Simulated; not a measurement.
**YSF: a trial structure relaxed**

Aim: relax YSF from this start, RbAuS type (Cmcm, No. 63), and see where it ends.

Program: an electronic-structure code. Level of theory: DFT PBE, scalar-relativistic, plane waves, PAW. These are calculated values, not measurements.

2 further runs of the same task are left out: 1 that didn't finish, 1 set aside as unsound or not needed.

## (1) The structure to begin with

The structure is orthorhombic, space group Cmcm (No. 63). The conventional cell has a = 5.528 Å, b = 6.761 Å, c = 5.492 Å, α = 90.00°, β = 90.00°, γ = 90.00°. Y (site symmetry m2m) is surrounded by 5 F at 2.81 to 2.99 Å and 6 S at 2.88 to 3.20 Å and 2 Y at 3.22 Å. S (site symmetry 2/m) has 2 F at 1.93 Å as nearest neighbours. F (site symmetry m2m) is surrounded by 2 S at 1.93 Å.

As a file:

```
Y S F
1.0
     2.76412   -3.38031    0.00000
     2.76412    3.38031    0.00000
     0.00000    0.00000    5.49244
Y S F
2 2 2
Direct
  0.62470 0.37530 0.25000
  0.37530 0.62470 0.75000
  0.00000 0.00000 0.00000
  0.00000 0.00000 0.50000
  0.20000 0.80000 0.25000
  0.80000 0.20000 0.75000
```

## (2) A first look at the start

Contents of input.yaml:

```yaml
crystal:
  lattice:
    - [2.7641210286, -3.380313094, 0.0]
    - [2.7641210286, 3.380313094, 0.0]
    - [0.0, 0.0, 5.4924363021]
  atoms:
    - { symbol: "Y", position: [0.6247, 0.3753, 0.25] }
    - { symbol: "Y", position: [0.3753, 0.6247, 0.75] }
    - { symbol: S, position: [0.0, 0.0, 0.0] }
    - { symbol: S, position: [0.0, 0.0, 0.5] }
    - { symbol: F, position: [0.2, 0.8, 0.25] }
    - { symbol: F, position: [0.8, 0.2, 0.75] }
basis:
  ecutwfc: 420
kpoints:
  mp_grid: { grid: [4, 4, 4] }
hamiltonian:
  xc: pbe
scf:
  occupations: { method: gaussian, width: 0.1 }
  lower_state_search: "off"
output:
  forces: true
  stress: true
  eigenvalues: true
```

Run with:

```sh
$ dft run input.yaml --threads 1 --pin off --max-ram 2560MiB --backend cpu --events-out ev --progress --plain --runs-dir out
```

Standard output, shortened:

```text
Warning: RAYON_NUM_THREADS=1 ignored (pool sized by the plan → 1); use --threads N
[...]
Pseudopotentials: kind: paw
Pseudopotential: Y, paw, valence charge 11, recommended cutoff 420 eV (normal), Y.paw
Pseudopotential: S, paw, valence charge 6, recommended cutoff 420 eV (normal), S.paw
Pseudopotential: F, paw, valence charge 7, recommended cutoff 420 eV (normal), F.paw
Functional definition: PBE
[...]
Crystal: 6 atoms, lattice volume = 102.638 Å³
Basis set: ecut = 420 eV, 2009 PW (Γ), exchange–correlation on 60×60×80 points (8 copies of the dense FFT grid, shifted against one another)
Bands: 30, of which v1, the nominal top of the filled ones, is band 24 counted from 1 (23 counted from 0)
Symmetry: 8 space group operations
[...]
SCF converged after 7 iterations
Free energy (F): -11116.456497 eV
[...]
E sigma→0 (E₀):  -11116.447242 eV
Entropy (-TS):   -0.018511 eV (-3.085 meV/atom)
Fermi energy:    11.582097 eV
[...]
--- Forces (eV/Å), atoms counted from 1 ---
  atom   1  Y      0.00000000    -0.63366954    -0.00000000
  atom   2  Y     -0.00000000     0.63366954     0.00000000
  atom   3  S     -0.00000000    -0.00000000    -0.00000000
  atom   4  S     -0.00000000     0.00000000     0.00000000
  atom   5  F     -0.00000000    -5.03253793    -0.00000000
  atom   6  F      0.00000000     5.03253793     0.00000000
[...]
--- Stress (GPa, compression-positive) ---
      -11.177472      -0.000000      -0.000000
       -0.000000      15.094932       0.000000
       -0.000000       0.000000      40.938252
  P = ⅓ Tr σ = 14.9519 GPa (149.519 kbar)
--- Band table (eV; the first three rows and the last of 21) ---
[...]
```

Run time: 4 s. Hardware: 1 thread of Arm Neoverse V1, shared host; peak memory 0.36 GiB.

The probe gives pressure 15.0 GPa, largest force 5.03 eV/Å, gap on this mesh none (metal). Stress or forces are large, so a loose relaxation on a coarse mesh comes first.

[end of part 1 of 3]
